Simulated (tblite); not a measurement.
# CH4GaN (SMILES C=[N][GaH2]): GFN2-xTB

What is the electronic atomisation energy of CH4GaN at GFN2-xTB? 

The results are computed with tblite 0.8.0.

22 further runs of the same task are left out: 22 set aside as unsound or not needed.

**1. The system as given**

CH4GaN: 7 atoms, total charge 0, spin state singlet. As SMILES, `C=[N][GaH2]`. Geometry: optimised at GFN2-xTB.

Bond lengths: C1–N2 1.250 Å, N2–Ga3 1.781 Å, C1–H4 1.096 Å, C1–H5 1.096 Å, Ga3–H6 1.537 Å, Ga3–H7 1.537 Å. Angles: C1–N2–Ga3 180.0°, N2–C1–H4 122.4°, N2–C1–H5 122.4°, N2–Ga3–H6 116.7°, N2–Ga3–H7 116.7°, H4–C1–H5 115.2°, H6–Ga3–H7 126.6°.

**2. The harmonic vibrations at GFN2-xTB**

Input file start.xyz:

```xyz
7

C     -1.114054     0.124642    -1.007035
N     -0.190047     0.021292    -0.171689
Ga     1.126346    -0.126007     1.018180
H     -1.075291     0.834510    -1.841452
H     -2.021711    -0.488043    -0.958172
H      1.035838     0.770456     2.263526
H      2.238920    -1.136750     0.696741
```

Input file calc.py:

```python
import json
import numpy as np
from tblite.interface import Calculator
from tblite.interface import symbols_to_numbers
from ase.data import atomic_masses

symbols = list(map(str, np.loadtxt("start.xyz", skiprows=2, usecols=0, dtype=str, ndmin=1)))
numbers = np.array(symbols_to_numbers(symbols))
positions = np.loadtxt("start.xyz", skiprows=2, usecols=(1, 2, 3), ndmin=2) / 0.529177210903

xtb = Calculator("GFN2-xTB", numbers, positions, charge=0, uhf=0)
xtb.set("verbosity", 0)
xtb.set("accuracy", 0.01)
res = xtb.singlepoint()
h = 0.005  # bohr
n = positions.size
H, D = np.zeros((n, n)), np.zeros((n, 3))
for a in range(n):
    g, d = [], []
    for sign in (1, -1):
        x = positions.ravel().copy()
        x[a] += sign * h
        xtb.update(x.reshape(-1, 3))
        y = xtb.singlepoint()
        g.append(y.get('gradient').ravel())
        d.append(y.get('dipole'))
    H[a], D[a] = (g[0] - g[1]) / (2 * h), (d[0] - d[1]) / (2 * h)
mass = np.repeat(atomic_masses[numbers], 3)
H = (H + H.T) / 2 / np.sqrt(np.outer(mass, mass))
# project out translations and rotations
com = positions - atomic_masses[numbers] @ positions / atomic_masses[numbers].sum()
T = [np.tile(v, len(numbers)) for v in np.eye(3)] + [np.cross(com, v).ravel() for v in np.eye(3)]
U, sv, _ = np.linalg.svd((np.array(T) * np.sqrt(mass)).T)
Q = U[:, (sv > 1e-3 * sv.max()).sum():]
w, V = np.linalg.eigh(Q.T @ H @ Q)
freq = np.sign(w) * np.sqrt(np.abs(w)) * 5140.487
inten = (((Q @ V).T / np.sqrt(mass)) @ D) ** 2
inten = inten.sum(axis=1) * 974.88
print(f"E = {res.get('energy'):.8f} Eh, max gradient {np.abs(res.get('gradient')).max():.2e} Eh/bohr")
print("mode   frequency/cm^-1   IR/(km/mol)")
for i, (v, s) in enumerate(zip(freq, inten), 1):
    print(f"{i:4d} {v:14.2f} {s:14.3f}")
zpe = freq[freq > 0].sum() / 2 / 219474.63
print(f"imaginary modes: {(freq < -10).sum()}, zero-point energy {zpe:.6f} Eh = {zpe * 27.211386:.4f} eV")
out = {k: np.asarray(res.get(k)).tolist() for k in ("energy", "gradient", "charges", "dipole", "orbital-energies", "orbital-occupations")}
out.update(symbols=symbols, positions=(positions * 0.529177210903).tolist(), frequencies=freq.tolist(), intensities=inten.tolist(), zpe=zpe)
json.dump(out, open("results.json", "w"))
```

Launch:

```sh
python calc.py
```

Output:

```text
E = -8.23584471 Eh, max gradient 2.41e-05 Eh/bohr
mode   frequency/cm^-1   IR/(km/mol)
   1          62.68         36.458
   2         153.03          9.711
   3         262.46          0.000
   4         388.15        137.307
   5         440.11        165.552
   6         496.76         56.723
   7         667.62        264.400
   8        1005.51         11.078
   9        1132.95          1.359
  10        1457.36          0.857
  11        1748.99         36.428
  12        1774.83        682.927
  13        1776.04        226.331
  14        2832.05         92.891
  15        2867.12         92.667
imaginary modes: 0, zero-point energy 0.038878 Eh = 1.0579 eV
```

Run time: 0.36 s. Hardware: 1 thread of Intel Xeon at 2.70GHz, shared host.

**3. The C atom: the energy at GFN2-xTB**

Input file job.py:

```python
import json
import numpy as np
from tblite.interface import Calculator

symbols = ["C"]
numbers = np.array([6])
positions = np.array([  # bohr
    [0.000000, 0.000000, 0.000000],
])

calc = Calculator("GFN2-xTB", numbers, positions, charge=0, uhf=2)
calc.set("verbosity", 0)
calc.set("accuracy", 0.1)
calc.add("spin-polarization", 1.0)
res = calc.singlepoint()

print(f"Energy: {res.get('energy') * 27.211386:.8f} eV")
eps = np.atleast_2d(res.get("orbital-energies")) * 27.211386
occ = np.atleast_2d(res.get("orbital-occupations"))
filled = occ.sum(axis=0) if eps.shape[0] == 1 else occ[0]
homo = np.nonzero(filled > 0.5)[0].max()
print(f"HOMO {eps[0, homo]:.4f} eV")
if homo + 1 < eps.shape[1]:
    print(f"LUMO {eps[0, homo + 1]:.4f} eV, gap {eps[0, homo + 1] - eps[0, homo]:.4f} eV")
mu = res.get("dipole") * 2.541746
print(f"dipole: {np.linalg.norm(mu):.4f} D, components " + " ".join(f"{c:.4f}" for c in mu))
q = res.get("charges")
print("Charges:", " ".join(f"{s}{i + 1}={c:+.4f}" for i, (s, c) in enumerate(zip(symbols, q))))
out = {k: np.asarray(res.get(k)).tolist() for k in ("energy", "gradient", "charges", "dipole", "orbital-energies", "orbital-occupations")}
out.update(symbols=symbols, positions=(positions * 0.529177210903).tolist())
json.dump(out, open("results.json", "w"))
```

Run the same way, it converges to -1.83865 Eh (log not shown).

**4. The Ga atom: a single-point energy at GFN2-xTB**

Input file start.xyz:

```xyz
1

Ga     0.000000     0.000000     0.000000
```

Input file calc.py:

```python
import json
import numpy as np
from ase.io import read
from tblite.ase import TBLite
from ase.units import kcal, mol as mol_
from ase.units import Debye

system = read("start.xyz")
start = system.get_positions()

system.calc = TBLite(
    method="GFN2-xTB",
    multiplicity=2,
    accuracy=0.1,
    spin_polarization=1.0,
    verbosity=0,
)
print(f"Potential energy: {system.get_potential_energy() / (kcal / mol_):.6f} kcal/mol")
print(f"Dipole: {np.linalg.norm(system.get_dipole_moment()) / Debye:.4f} D")
for a, q in zip(system, system.get_charges()):
    print(f"{a.symbol}{a.index + 1} {q:+.4f}")
json.dump(dict(energy=system.get_potential_energy(), forces=system.get_forces().tolist(), dipole=system.get_dipole_moment().tolist(), charges=system.get_charges().tolist(),
               symbols=system.get_chemical_symbols(), start=start.tolist(), final=system.positions.tolist()), open("results.json", "w"))
```

Run the same way, it converges to -1.08781 Eh (log not shown).

**5. The H atom: a single-point energy at GFN2-xTB**

Input file calc.py:

```python
import json
import numpy as np
from tblite.interface import Calculator
from tblite.interface import symbols_to_numbers

geometry = """
H      0.000000     0.000000     0.000000
"""
lines = [l.split() for l in geometry.strip().splitlines()]
symbols = [l[0] for l in lines]
numbers = np.array(symbols_to_numbers(symbols))
positions = np.array([l[1:4] for l in lines], float) / 0.52917721

calc = Calculator("GFN2-xTB", numbers, positions, charge=0, uhf=1)
calc.set("accuracy", 0.1)
calc.add("spin-polarization", 1.0)
sp = calc.singlepoint()

print(f"E(total): {sp.get('energy') * 627.5095:.8f} kcal/mol")
eps = np.atleast_2d(sp.get("orbital-energies")) * 27.211386
occ = np.atleast_2d(sp.get("orbital-occupations"))
filled = occ.sum(axis=0) if eps.shape[0] == 1 else occ[0]
homo = np.nonzero(filled > 0.5)[0].max()
print("  MO   occupation   energy/eV")
for i in range(max(0, homo - 4), min(eps.shape[1], homo + 5)):
    print(f"{i + 1:4d} {filled[i]:10.4f} {eps[0, i]:12.4f}")
mu = sp.get("dipole") * 2.541746
print(f"dipole: {np.linalg.norm(mu):.4f} D, components " + " ".join(f"{c:.4f}" for c in mu))
q = sp.get("charges")
print("Charges:", " ".join(f"{s}{i + 1}={c:+.4f}" for i, (s, c) in enumerate(zip(symbols, q))))
out = {k: np.asarray(sp.get(k)).tolist() for k in ("energy", "gradient", "charges", "dipole", "orbital-energies", "orbital-occupations")}
out.update(symbols=symbols, positions=(positions * 0.529177210903).tolist())
json.dump(out, open("results.json", "w"))
```

Run the same way, it converges to -0.42930 Eh (log not shown).

**6. The N atom: the energy at GFN2-xTB**

Input file input.xyz:

```xyz
1
start geometry
N      0.000000     0.000000     0.000000
```

Input file job.py:

```python
import json
import numpy as np
from tblite.interface import Calculator
from tblite.interface import symbols_to_numbers

symbols = list(map(str, np.loadtxt("input.xyz", skiprows=2, usecols=0, dtype=str, ndmin=1)))
numbers = np.array(symbols_to_numbers(symbols))
positions = np.loadtxt("input.xyz", skiprows=2, usecols=(1, 2, 3), ndmin=2) / 0.5291772

calc = Calculator("GFN2-xTB", numbers, positions, charge=0, uhf=3)
calc.set("accuracy", 0.1)
calc.add("spin-polarization", 1.0)
result = calc.singlepoint()

print(f"Energy: {result.get('energy') * 627.5095:.8f} kcal/mol")
eps = np.atleast_2d(result.get("orbital-energies")) * 27.211386
occ = np.atleast_2d(result.get("orbital-occupations"))
filled = occ.sum(axis=0) if eps.shape[0] == 1 else occ[0]
homo = np.nonzero(filled > 0.5)[0].max()
print(f"HOMO {eps[0, homo]:.4f} eV")
if homo + 1 < eps.shape[1]:
    print(f"LUMO {eps[0, homo + 1]:.4f} eV, gap {eps[0, homo + 1] - eps[0, homo]:.4f} eV")
mu = result.get("dipole") * 2.541746
print(f"Dipole moment: {np.linalg.norm(mu):.4f} D, components " + " ".join(f"{c:.4f}" for c in mu))
q = result.get("charges")
print("Charges:", " ".join(f"{s}{i + 1}={c:+.4f}" for i, (s, c) in enumerate(zip(symbols, q))))
out = {k: np.asarray(result.get(k)).tolist() for k in ("energy", "gradient", "charges", "dipole", "orbital-energies", "orbital-occupations")}
out.update(symbols=symbols, positions=(positions * 0.529177210903).tolist())
json.dump(out, open("results.json", "w"))
```

Run the same way, it converges to -2.72035 Eh (log not shown).

**7. Summary of results**

At GFN2-xTB:

| quantity | value |
| --- | --- |
| molecule: total energy | -8.23584 Eh |
| molecule: dipole moment | 0.81 D |
| molecule: HOMO energy | -9.89 eV |
| molecule: LUMO energy | -7.43 eV |
| molecule: HOMO–LUMO gap | 2.46 eV |
| molecule: largest force on an atom | 0.001 eV/Å |
| molecule: lowest harmonic wavenumber | 63 cm⁻¹ |
| molecule: highest harmonic wavenumber | 2867 cm⁻¹ |
| molecule: zero-point energy | 102.1 kJ/mol |
| C atom: total energy | -1.83865 Eh |
| C atom: dipole moment | 0.00 D |
| C atom: HOMO energy (as the program lists it) | -14.11 eV |
| C atom: largest force on an atom | 0.000 eV/Å |
| Ga atom: total energy | -1.08781 Eh |
| Ga atom: dipole moment | 0.00 D |
| Ga atom: largest force on an atom | 0.000 eV/Å |
| H atom: total energy | -0.42930 Eh |
| H atom: dipole moment | 0.00 D |
| H atom: HOMO energy (as the program lists it) | -12.66 eV |
| H atom: largest force on an atom | 0.000 eV/Å |
| N atom: total energy | -2.72035 Eh |
| N atom: dipole moment | 0.00 D |
| N atom: HOMO energy (as the program lists it) | -14.75 eV |
| N atom: largest force on an atom | 0.000 eV/Å |
| electronic atomisation energy | 23.724 eV |

In words: Taking the molecule apart into free atoms costs 23.72 eV (547 kcal/mol), before zero-point energy and without spin-orbit coupling. Tight-binding and semi-empirical models aren't fitted to free atoms, so this value can be far from the true one. All 15 modes (molecule) are real, so the shape is a minimum at this level.
